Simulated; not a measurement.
**TlW2: a trial structure relaxed**

Where does this trial cell of TlW2 go when cell and atoms are let free?

Method: DFT PBE, scalar-relativistic, plane waves, PAW.

## (1) The starting structure

The structure is cubic, space group Fd-3m (No. 227). The conventional cell has a = 8.013 Å, b = 8.013 Å, c = 8.013 Å, α = 90.00°, β = 90.00°, γ = 90.00°. Around Tl (site symmetry -43m) lie 12 W at 3.32 Å and 4 Tl at 3.47 Å. W (site symmetry -3m) is surrounded by 6 W at 2.83 Å.

Structure file:

```
Tl W
1.0
     0.00000    4.00642    4.00642
     4.00642    0.00000    4.00642
     4.00642    4.00642    0.00000
Tl W
2 4
Cartesian
  4.0064 4.0064 4.0064
  6.0096 6.0096 6.0096
  1.0016 1.0016 1.0016
  1.0016 3.0048 3.0048
  3.0048 3.0048 1.0016
  3.0048 1.0016 3.0048
```

The cell is invented: species swapped into a database cell of HoPt2 (Fd-3m, No. 227), with Tl on the Ho sites and W on the Pt sites. The dimensions are guesses.

## (2) The guess as it stands, on a coarse mesh

Contents of input.yaml:

```yaml
crystal:
  lattice:
    - [0.0, 4.0064199, 4.0064199]
    - [4.0064199, 0.0, 4.0064199]
    - [4.0064199, 4.0064199, 0.0]
  atoms:
    - { symbol: Tl, position: [0.5, 0.5, 0.5] }
    - { symbol: Tl, position: [0.75, 0.75, 0.75] }
    - { symbol: W, position: [0.125, 0.125, 0.125] }
    - { symbol: W, position: [0.625, 0.125, 0.125] }
    - { symbol: W, position: [0.125, 0.125, 0.625] }
    - { symbol: W, position: [0.125, 0.625, 0.125] }
basis:
  ecutwfc: 420
kpoints:
  mp_grid: { grid: [4, 4, 4] }
hamiltonian:
  xc: pbe
scf:
  occupations: { method: gaussian, width: 0.1 }
  lower_state_search: "off"
output:
  forces: true
  stress: true
  eigenvalues: true
```

Run with:

```sh
$ dft run input.yaml --threads 1 --pin off --max-ram 2048MiB --backend cpu --events-out ev --progress --plain --runs-dir out
```

Output, shortened:

```text
[...]
SCF converged after 6 iterations
Free energy (F): -64421.166672 eV
[...]
E sigma→0 (E₀):  -64421.150847 eV
Entropy (-TS):   -0.031651 eV (-5.275 meV/atom)
Fermi energy:    15.411821 eV
[...]
--- Forces (eV/Å), atoms counted from 1 ---
  atom   1  Tl     0.00000000     0.00000000     0.00000000
  atom   2  Tl     0.00000000    -0.00000000    -0.00000000
  atom   3  W      0.00000000    -0.00000000    -0.00000000
  atom   4  W      0.00000000    -0.00000000     0.00000000
  atom   5  W      0.00000000    -0.00000000     0.00000000
  atom   6  W      0.00000000    -0.00000000     0.00000000
[...]
--- Stress (GPa, compression-positive) ---
      -14.689485      -0.000000       0.000000
       -0.000000     -14.689485      -0.000000
        0.000000      -0.000000     -14.689485
  P = ⅓ Tr σ = -14.6895 GPa (-146.895 kbar)
--- Band table (eV; the first three rows and the last of 8) ---
[...]
```

It took 3 s on 1 thread of Arm Neoverse V1, shared host; peak memory 0.38 GiB.

Read-out: pressure -14.7 GPa, largest force 0.00 eV/Å, gap on this mesh none (metal). A guess like this is first relaxed loosely on the coarse mesh.

## (3) Coarse relaxation

input.yaml, as its differences from that of step 2:

```diff
@@ -25 +25,6 @@
   eigenvalues: true
+relax:
+  adjacent_minimum: "off"
+  f_tol: 0.04
+  max_steps: 70
+  cell: { stress_tol: 0.4 }
```

Run with:

```sh
$ dft run input.yaml --threads 1 --pin off --max-ram 2048MiB --backend cpu --events-out ev --progress --plain --runs-dir out
```

Output:

```text
Warning: RAYON_NUM_THREADS=1 ignored (pool sized by the plan → 1); use --threads N
Engine: dft, aarch64-unknown-linux-gnu
Pseudopotentials: kind: paw
Pseudopotential: Tl, paw, valence charge 13, recommended cutoff 420 eV (normal), Tl.paw
Pseudopotential: W, paw, valence charge 14, recommended cutoff 420 eV (normal), W.paw
Functional definition: PBE
  parameter kappa = 0.804
  parameter beta = 0.06672455060314922
  exchange = pbe_x(kappa = kappa, mu = beta*pi^2/3)
  correlation = pbe_c(beta = beta)
Crystal: 6 atoms, lattice volume = 128.617 Å³
Basis set: ecut = 420 eV, 2565 PW (Γ), exchange–correlation on 80×80×80 points (8 copies of the dense FFT grid, shifted against one another)
Bands: 50, of which v1, the nominal top of the filled ones, is band 41 counted from 1 (40 counted from 0)
Symmetry: 48 space group operations
Space group: Fd-3m (ITA 227), of the structure as read, at distance tolerance 5.0e-5 Å
k-points: 8 of 64
Non-local potential: Tl, projectors of the file, l = 0: 2, l = 1: 2, l = 2: 2, l = 3: 1
Non-local potential: W, projectors of the file, l = 0: 3, l = 1: 2, l = 2: 2, l = 3: 1
PAW form: soft (Blöchl's): semilocal exchange-correlation on the pseudo side does not see the compensation charge
PAW one-centre angular grid: Tl, 590 points (default); XC on 64 Gauss nodes
PAW one-centre angular grid: W, 590 points (default); XC on 64 Gauss nodes
Initial density: superposition of atomic densities (neutral atoms: chi_scale 0, normalization atom), corrected by the library's trained network
Initial wavefunctions: pseudopotential atomic-orbital guess
Functional: x = pbe(κ = 0.804, μ = 0.2195149727645171), c = pbe(β = 0.06672455060314922)
SCF iter   1: F=—  HF=-64421.173006 eV  |F-HF|=—  |Δ(HF+E_count)|=         —  Δρ=4.88e-3  dr2=3.02e-2  ethr=1.77e-3  ⟨swp⟩=5.8  Hψ=1533  notcnv=0
preconditioner: auto → Kerker (q_TF=auto, 2.531 Å⁻¹)  [metal: Δε(μ)=0.087 eV  Ē_g=7.684 eV  σ=0.100 eV  W_gap=0.46  n_scr=26 (ndim 8)  ℏωp=23.2 eV  f_vac=0.000  D(μ)=6.45/eV (n_scr^D=58)]
SCF iter   2: F=—  HF=-64421.169046 eV  |F-HF|=—  |Δ(HF+E_count)|=   3.96e-3  Δρ=2.86e-3  dr2=1.24e-2  ethr=3.68e-5  ⟨swp⟩=1.0  Hψ=464  notcnv=0
SCF iter   3: F=—  HF=-64421.166781 eV  |F-HF|=—  |Δ(HF+E_count)|=   2.26e-3  Δρ=4.02e-4  dr2=3.87e-4  ethr=1.51e-5  ⟨swp⟩=2.0  Hψ=481  notcnv=0
SCF iter   4: F=—  HF=-64421.166692 eV  |F-HF|=—  |Δ(HF+E_count)|=   8.81e-5  Δρ=1.19e-4  dr2=3.45e-5  ethr=4.72e-7  ⟨swp⟩=2.0  Hψ=476  notcnv=0
SCF iter   5: F=—  HF=-64421.166672 eV  |F-HF|=—  |Δ(HF+E_count)|=   2.02e-5  Δρ=2.81e-5  dr2=1.08e-6  ethr=4.21e-8  ⟨swp⟩=2.0  Hψ=497  notcnv=0
SCF iter   6: F=-64421.166672 eV  HF=-64421.166672 eV  |F-HF|=4.37e-9  |Δ(HF+E_count)|=   3.20e-8  Δρ=6.05e-6  dr2=3.78e-8  ethr=1.22e-10  ⟨swp⟩=9.2  Hψ=1685  notcnv=0
SCF 1 converged in 6 iterations: F = -64421.166672 eV  dr2 = 3.78e-8
relax step   1: F+E_penalty+E_count = -64421.16667234 eV  Δ(F+E_penalty+E_count) = +0.000e0 eV  max|allowed force component| = 2.313e-17 eV/Å  Δτ_max = 0.0000 Å  P = -14.689 GPa  Ω = 128.617 Å³  (6 SCF iters, dr2 threshold 1.00e-7 eV, accepted)
Crystal: 6 atoms, lattice volume = 110.709 Å³
Basis set: ecut = 420 eV, 2109 PW (Γ), exchange–correlation on 80×80×80 points (8 copies of the dense FFT grid, shifted against one another)
Initial density: handed on by an earlier stage of this run
Initial wavefunctions: those handed on with the density
iter 1 solved again at ethr=2.60e-4 eV; its pass at ethr=3.10e-3 eV (dr2=2.13e-1 eV) is discarded
SCF iter   1: F=—  HF=-64421.783322 eV  |F-HF|=—  |Δ(HF+E_count)|=         —  Δρ=8.35e-3  dr2=2.13e-1  ethr=2.60e-4  ⟨swp⟩=1.0  Hψ=2039  notcnv=0
preconditioner: auto → Kerker (q_TF=auto, 2.595 Å⁻¹)  [metal: Δε(μ)=0.055 eV  Ē_g=8.280 eV  σ=0.100 eV  W_gap=0.30  n_scr=26 (ndim 8)  ℏωp=25.0 eV  f_vac=0.000  D(μ)=7.80/eV (n_scr^D=64)]
SCF iter   2: F=—  HF=-64421.752284 eV  |F-HF|=—  |Δ(HF+E_count)|=   3.10e-2  Δρ=5.34e-3  dr2=8.95e-2  ethr=2.60e-4  ⟨swp⟩=1.1  Hψ=401  notcnv=0
SCF iter   3: F=—  HF=-64421.728195 eV  |F-HF|=—  |Δ(HF+E_count)|=   2.41e-2  Δρ=8.04e-4  dr2=1.61e-3  ethr=1.09e-4  ⟨swp⟩=2.0  Hψ=503  notcnv=0
SCF iter   4: F=—  HF=-64421.727741 eV  |F-HF|=—  |Δ(HF+E_count)|=   4.54e-4  Δρ=2.15e-4  dr2=4.89e-5  ethr=1.96e-6  ⟨swp⟩=2.0  Hψ=556  notcnv=0
SCF iter   5: F=—  HF=-64421.727737 eV  |F-HF|=—  |Δ(HF+E_count)|=   4.09e-6  Δρ=4.40e-5  dr2=2.50e-6  ethr=5.97e-8  ⟨swp⟩=2.2  Hψ=539  notcnv=0
SCF iter   6: F=-64421.727736 eV  HF=-64421.727736 eV  |F-HF|=3.93e-10  |Δ(HF+E_count)|=   1.09e-7  Δρ=7.73e-6  dr2=4.78e-8  ethr=7.32e-10  ⟨swp⟩=8.1  Hψ=1605  notcnv=0
SCF 2 converged in 6 iterations: F = -64421.727736 eV  dr2 = 4.78e-8
relax step   2: F+E_penalty+E_count = -64421.72773646 eV  Δ(F+E_penalty+E_count) = -5.611e-1 eV  max|allowed force component| = 1.049e-16 eV/Å  Δτ_max = 0.0000 Å  P = +8.071 GPa  Ω = 110.709 Å³  energy of the carried Pulay correction = +6.410e-3 eV  (6 SCF iters, dr2 threshold 6.00e-7 eV, accepted)
Crystal: 6 atoms, lattice volume = 116.458 Å³
Basis set: ecut = 420 eV, 2229 PW (Γ), exchange–correlation on 80×80×80 points (8 copies of the dense FFT grid, shifted against one another)
iter 1 solved again at ethr=4.49e-5 eV; its pass at ethr=3.10e-3 eV (dr2=3.68e-2 eV) is discarded
SCF iter   1: F=—  HF=-64421.845155 eV  |F-HF|=—  |Δ(HF+E_count)|=         —  Δρ=3.14e-3  dr2=3.67e-2  ethr=4.49e-5  ⟨swp⟩=1.0  Hψ=2017  notcnv=0
preconditioner: auto → Kerker (q_TF=auto, 2.573 Å⁻¹)  [metal: Δε(μ)=0.075 eV  Ē_g=8.232 eV  σ=0.100 eV  W_gap=0.40  n_scr=26 (ndim 8)  ℏωp=24.3 eV  f_vac=0.000  D(μ)=6.72/eV (n_scr^D=58)]
SCF iter   2: F=—  HF=-64421.839858 eV  |F-HF|=—  |Δ(HF+E_count)|=   5.30e-3  Δρ=2.00e-3  dr2=1.53e-2  ethr=4.48e-5  ⟨swp⟩=1.1  Hψ=401  notcnv=0
SCF iter   3: F=—  HF=-64421.835670 eV  |F-HF|=—  |Δ(HF+E_count)|=   4.19e-3  Δρ=3.37e-4  dr2=3.16e-4  ethr=1.87e-5  ⟨swp⟩=2.0  Hψ=501  notcnv=0
SCF iter   4: F=—  HF=-64421.835571 eV  |F-HF|=—  |Δ(HF+E_count)|=   9.94e-5  Δρ=8.70e-5  dr2=7.98e-6  ethr=3.85e-7  ⟨swp⟩=2.0  Hψ=514  notcnv=0
iter 5 did not close the SCF: its close was put off for the readings that it lacked (scf_convergence_deferred on its scf_iter line)
SCF iter   5: F=-64421.835570 eV  HF=-64421.835570 eV  |F-HF|=1.58e-7  |Δ(HF+E_count)|=   9.50e-7  Δρ=1.84e-5  dr2=5.24e-7  ethr=9.74e-9  ⟨swp⟩=2.6  Hψ=604  notcnv=0
SCF iter   6: F=-64421.835570 eV  HF=-64421.835570 eV  |F-HF|=7.79e-10  |Δ(HF+E_count)|=   3.92e-8  Δρ=3.44e-6  dr2=1.17e-8  ethr=6.39e-10  ⟨swp⟩=3.8  Hψ=1444  notcnv=0
SCF 3 converged in 6 iterations: F = -64421.835570 eV  dr2 = 1.17e-8
relax step   3: F+E_penalty+E_count = -64421.83556962 eV  Δ(F+E_penalty+E_count) = -1.078e-1 eV  max|allowed force component| = 7.247e-17 eV/Å  Δτ_max = 0.0000 Å  P = -1.498 GPa  Ω = 116.458 Å³  energy of the carried Pulay correction = +4.227e-3 eV  (6 SCF iters, dr2 threshold 6.00e-7 eV, accepted)
Crystal: 6 atoms, lattice volume = 115.471 Å³
iter 1 solved again at ethr=1.07e-6 eV; its pass at ethr=3.10e-3 eV (dr2=8.74e-4 eV) is discarded
SCF iter   1: F=—  HF=-64421.840933 eV  |F-HF|=—  |Δ(HF+E_count)|=         —  Δρ=5.03e-4  dr2=8.84e-4  ethr=1.07e-6  ⟨swp⟩=2.0  Hψ=1664  notcnv=0
preconditioner: auto → Kerker (q_TF=auto, 2.577 Å⁻¹)  [metal: Δε(μ)=0.070 eV  Ē_g=8.201 eV  σ=0.100 eV  W_gap=0.38  n_scr=26 (ndim 8)  ℏωp=24.4 eV  f_vac=0.000  D(μ)=6.96/eV (n_scr^D=64)]
SCF iter   2: F=—  HF=-64421.840802 eV  |F-HF|=—  |Δ(HF+E_count)|=   1.30e-4  Δρ=3.21e-4  dr2=3.67e-4  ethr=1.07e-6  ⟨swp⟩=1.1  Hψ=401  notcnv=0
SCF iter   3: F=—  HF=-64421.840705 eV  |F-HF|=—  |Δ(HF+E_count)|=   9.75e-5  Δρ=5.28e-5  dr2=8.39e-6  ethr=4.47e-7  ⟨swp⟩=2.0  Hψ=500  notcnv=0
iter 4 did not close the SCF: its close was put off for the readings that it lacked (scf_convergence_deferred on its scf_iter line)
SCF iter   4: F=-64421.840702 eV  HF=-64421.840702 eV  |F-HF|=6.61e-8  |Δ(HF+E_count)|=   2.70e-6  Δρ=1.47e-5  dr2=2.24e-7  ethr=1.02e-8  ⟨swp⟩=2.0  Hψ=512  notcnv=0
iter 5 did not close the SCF: its close was put off for the readings that it lacked (scf_convergence_deferred on its scf_iter line)
SCF iter   5: F=-64421.840702 eV  HF=-64421.840702 eV  |F-HF|=3.83e-9  |Δ(HF+E_count)|=   3.63e-8  Δρ=3.21e-6  dr2=1.47e-8  ethr=2.73e-10  ⟨swp⟩=2.4  Hψ=573  notcnv=0
SCF iter   6: F=-64421.840702 eV  HF=-64421.840702 eV  |F-HF|=8.00e-11  |Δ(HF+E_count)|=   1.19e-9  Δρ=6.50e-7  dr2=4.22e-10  ethr=1.79e-11  ⟨swp⟩=1.6  Hψ=942  notcnv=0
SCF 4 converged in 6 iterations: F = -64421.840702 eV  dr2 = 4.22e-10
relax step   4: F+E_penalty+E_count = -64421.84070214 eV  Δ(F+E_penalty+E_count) = -5.133e-3 eV  max|allowed force component| = 6.168e-17 eV/Å  Δτ_max = 0.0000 Å  P = -0.038 GPa  Ω = 115.471 Å³  energy of the carried Pulay correction = +4.593e-3 eV  (6 SCF iters, dr2 threshold 6.00e-7 eV, accepted)
Initial wavefunctions: pseudopotential atomic-orbital guess (no wavefunctions were taken with the density)
iter 1 solved again at ethr=1.50e-8 eV; its pass at ethr=3.10e-3 eV (dr2=1.23e-5 eV) is discarded
SCF iter   1: F=—  HF=-64421.836407 eV  |F-HF|=—  |Δ(HF+E_count)|=         —  Δρ=2.36e-4  dr2=9.47e-6  ethr=1.50e-8  ⟨swp⟩=3.5  Hψ=2735  notcnv=0
preconditioner: auto → Kerker (q_TF=auto, 2.577 Å⁻¹)  [metal: Δε(μ)=0.070 eV  Ē_g=8.211 eV  σ=0.100 eV  W_gap=0.38  n_scr=26 (ndim 8)  ℏωp=24.4 eV  f_vac=0.000  D(μ)=6.93/eV (n_scr^D=64)]
SCF iter   2: F=—  HF=-64421.836398 eV  |F-HF|=—  |Δ(HF+E_count)|=   8.68e-6  Δρ=1.26e-4  dr2=2.52e-6  ethr=1.16e-8  ⟨swp⟩=2.1  Hψ=523  notcnv=0
SCF iter   3: F=—  HF=-64421.836392 eV  |F-HF|=—  |Δ(HF+E_count)|=   6.04e-6  Δρ=9.59e-6  dr2=4.05e-8  ethr=3.07e-9  ⟨swp⟩=3.0  Hψ=850  notcnv=0
iter 4 did not close the SCF: its close was put off for the readings that it lacked (scf_convergence_deferred on its scf_iter line)
SCF iter   4: F=-64421.836392 eV  HF=-64421.836392 eV  |F-HF|=1.15e-9  |Δ(HF+E_count)|=   8.51e-9  Δρ=1.04e-6  dr2=1.67e-9  ethr=4.94e-11  ⟨swp⟩=2.0  Hψ=571  notcnv=0
iter 5 did not close the SCF: its close was put off for the readings that it lacked (scf_convergence_deferred on its scf_iter line)
SCF iter   5: F=-64421.836392 eV  HF=-64421.836392 eV  |F-HF|=3.64e-11  |Δ(HF+E_count)|=  1.75e-10  Δρ=1.89e-7  dr2=5.68e-11  ethr=2.04e-12  ⟨swp⟩=2.0  Hψ=595  notcnv=0
SCF iter   6: F=-64421.836392 eV  HF=-64421.836392 eV  |F-HF|=1.46e-11  |Δ(HF+E_count)|=    0.00e0  Δρ=3.34e-8  dr2=2.86e-12  ethr=1.00e-12  ⟨swp⟩=2.0  Hψ=917  notcnv=0
SCF 5 converged in 6 iterations: F = -64421.836392 eV  dr2 = 2.86e-12
relax step   5: F+E_penalty+E_count = -64421.83639232 eV  Δ(F+E_penalty+E_count) = +4.310e-3 eV  max|allowed force component| = 7.401e-17 eV/Å  Δτ_max = 0.0000 Å  P = -0.050 GPa  Ω = 115.471 Å³  stress off target by 5.03e-2 GPa  SCF on the basis re-selected at this cell (its energy is not comparable with the rows above)  (6 SCF iters)
basis re-selected at this cell: Δ(F+E_penalty+E_count) = +4.310e-3 eV, ΔP = -0.012 GPa vs the last step (what re-selecting the basis moved, of the pressure what is left beyond the Pulay correction that the steps carried, after the strain that the cell walked since its last selection, with what the two solves' SCF thresholds leave and, on support functions, any second-order correction that the steps lacked; it is no measure of the basis error at this ecutwfc). This SCF's stress stands 5.03e-2 GPa from its target on what of the cell is left free (relax.cell.stress_tol is 4.00e-1 GPa) and its largest allowed force component is 7.40e-17 eV/Å (relax.f_tol is 4.00e-2 eV/Å): within both
SCF converged after 6 iterations
Free energy (F): -64421.836392 eV
Harris-Foulkes:  -64421.836392 eV  (|F-HF|=1.46e-11)
Internal energy: -64421.801724 eV  (E = F + TS)
E sigma→0 (E₀):  -64421.819058 eV
Entropy (-TS):   -0.034668 eV (-5.778 meV/atom)
Fermi energy:    17.604717 eV
--- Per-component energies (eV) ---
  E_band       = -383.256468
  E_kinetic    = 2469.865952
  E_local      = -4479.574899  (includes V_loc(G=0)·N_el)
  E_nonlocal   = 641.981128
  E_hartree    = 1638.596948
  E_xc         = -1521.857531
  E_vxc        = -1231.124401  (∫ρ·V_xc dr)
  E_paw        = -54589.118886  (= ΣΔE_a)
  E_vpaw       = -1061.597982  (= ΣTr[D̂ρ^β])
  E_aug_tail   = -0.000167  (compensation charges beyond the density's cutoff)
  E_ewald      = -8581.694270
  E_smearing   = -0.034668  (= −TS)
  E_closure    = 0.000000  (closes the sum)
  Σ components = -64421.836392   (vs F -64421.836392, Δ=0.00e0)
--- Forces (eV/Å), atoms counted from 1 ---
  atom   1  Tl    -0.00000000    -0.00000000     0.00000000
  atom   2  Tl     0.00000000     0.00000000    -0.00000000
  atom   3  W     -0.00000000    -0.00000000    -0.00000000
  atom   4  W     -0.00000000     0.00000000     0.00000000
  atom   5  W     -0.00000000    -0.00000000    -0.00000000
  atom   6  W     -0.00000000    -0.00000000    -0.00000000
  max |Σ_I F_I| component: 1.85e-17 eV/Å
--- Stress (GPa, compression-positive) ---
       -0.050313       0.000000       0.000000
        0.000000      -0.050313       0.000000
        0.000000      -0.000000      -0.050313
  P = ⅓ Tr σ = -0.0503 GPa (-0.503 kbar)
--- Band table (eV; the first three rows and the last of 8) ---
  k-point 0: bands = ["-56.2843", "-56.1626", "-56.1626", "-56.1626", "-21.3081", "-20.8440", "-20.8440", "-20.8440", "-20.7006", "-20.7006", "-20.2107", "-20.2107", "-20.2107", "-19.8746", "-19.8746", "-19.8746", "6.0160", "6.0160", "6.0160", "6.0377", "6.0377", "6.3684", "6.3684", "6.3684", "6.3782", "6.3782", "7.3679", "11.1901", "13.2833", "13.2833", "13.2833", "13.8127", "13.8127", "13.8127", "13.9625", "15.1261", "15.1261", "17.9409", "17.9409", "17.9409", "19.5173", "19.5173", "19.5173", "19.6722", "19.6722", "19.6722", "19.6873", "20.0734", "20.0734", "20.7442"]
  k-point 1: bands = ["-56.2716", "-56.1754", "-56.1626", "-56.1626", "-21.1951", "-20.7994", "-20.7994", "-20.7952", "-20.6599", "-20.6599", "-20.2826", "-20.2826", "-20.2106", "-20.0614", "-19.8956", "-19.8956", "5.9730", "5.9730", "6.0315", "6.0885", "6.0885", "6.3052", "6.3186", "6.3186", "6.4092", "6.4092", "7.9782", "11.5078", "11.8440", "13.5603", "13.7227", "13.7227", "14.1586", "14.1586", "15.3315", "15.3315", "15.9238", "16.5672", "17.2018", "17.2018", "18.4980", "18.6874", "18.6874", "19.3945", "19.6987", "19.6987", "19.7382", "20.4375", "20.4375", "20.6268"]
  k-point 2: bands = ["-56.2540", "-56.1932", "-56.1626", "-56.1626", "-21.0869", "-20.7729", "-20.7729", "-20.5976", "-20.5111", "-20.5111", "-20.4486", "-20.4486", "-20.3922", "-20.2105", "-19.9126", "-19.9126", "5.9887", "6.0131", "6.0131", "6.0413", "6.0413", "6.2955", "6.3204", "6.3204", "6.4014", "6.4014", "9.3682", "10.0017", "11.9165", "13.9388", "14.2627", "14.2627", "14.8018", "14.8018", "15.4145", "15.4145", "16.0253", "16.0257", "16.9728", "16.9728", "17.2280", "17.2280", "18.5075", "19.1631", "19.2793", "19.6818", "19.6818", "19.9431", "19.9431", "20.1620"]
  k-point 7: bands = ["-56.2237", "-56.2237", "-56.1626", "-56.1626", "-20.8206", "-20.8206", "-20.7029", "-20.7029", "-20.5018", "-20.5018", "-20.4851", "-20.4851", "-20.3017", "-20.3017", "-19.9899", "-19.9899", "5.9261", "5.9261", "6.1110", "6.1110", "6.1629", "6.1629", "6.2245", "6.2245", "6.4811", "6.4811", "10.2473", "10.2473", "12.3360", "12.3360", "14.6591", "14.6591", "14.8946", "14.8946", "15.1000", "15.1000", "16.1116", "16.1116", "16.5012", "16.5012", "17.5619", "17.5619", "18.1498", "18.1498", "18.8645", "18.8645", "20.0159", "20.0159", "20.4365", "20.4365"]
--- Relaxed structure (4 steps of the walk, 4 accepted, 1 SCFs on fresh bases) ---
  F+E_penalty+E_count = -64421.83639232 eV   max|allowed force component| = 7.401e-17 eV/Å   (the final SCF, on the basis selected at the relaxed cell)
  cell:  # Å, volume = 115.4714 Å³
    - [-8.916901037582563e-34, 3.8649875279882635, 3.8649875279882635]
    - [3.8649875279882635, -9.744899032897535e-34, 3.8649875279882635]
    - [3.8649875279882635, 3.8649875279882635, -6.3055228907082925e-34]
  atoms:
    - { symbol: Tl, position: [0.5, 0.5, 0.5] }
    - { symbol: Tl, position: [0.75, 0.75, 0.75] }
    - { symbol: W, position: [0.125, 0.125, 0.125] }
    - { symbol: W, position: [0.6250000000000001, 0.125, 0.12499999999999994] }
    - { symbol: W, position: [0.125, 0.125, 0.6250000000000001] }
    - { symbol: W, position: [0.125, 0.6250000000000001, 0.12499999999999994] }
```

Run time: 17 s. Hardware: 1 thread of Arm Neoverse V1, shared host; peak memory 0.4 GiB.

The steps of the relaxation:

```csv
step,E - E(step 1) (eV/cell),largest force component (eV/Å),pressure (GPa),volume (Å³)
1,0.0000,0.0000,-14.69,128.62
2,-0.5611,0.0000,8.07,110.71
3,-0.6689,0.0000,-1.50,116.46
4,-0.6740,0.0000,-0.04,115.47
5,-0.6697,0.0000,-0.05,115.47
```

Step 1 is the start. Step 5 repeats the geometry before it on a plane-wave basis chosen anew for that cell, so its energy need not be comparable with the rows above.

Lengths and angles in the start's conventional setting:

|  | before | after | change |
| --- | --- | --- | --- |
| a (Å) | 8.013 | 7.730 | -3.5 % |
| b (Å) | 8.013 | 7.730 | -3.5 % |
| c (Å) | 8.013 | 7.730 | -3.5 % |
| volume (Å³/atom) | 21.44 | 19.25 | -10.2 % |
| shortest distance (Å) | 2.833 | 2.733 | -3.5 % |
| space group (0.01 Å) | Fd-3m | Fd-3m | same |

Forces and stress were held to the start's 48 operations: a distortion of lower symmetry was not tested.

(Part 1 of 2 ends here.)
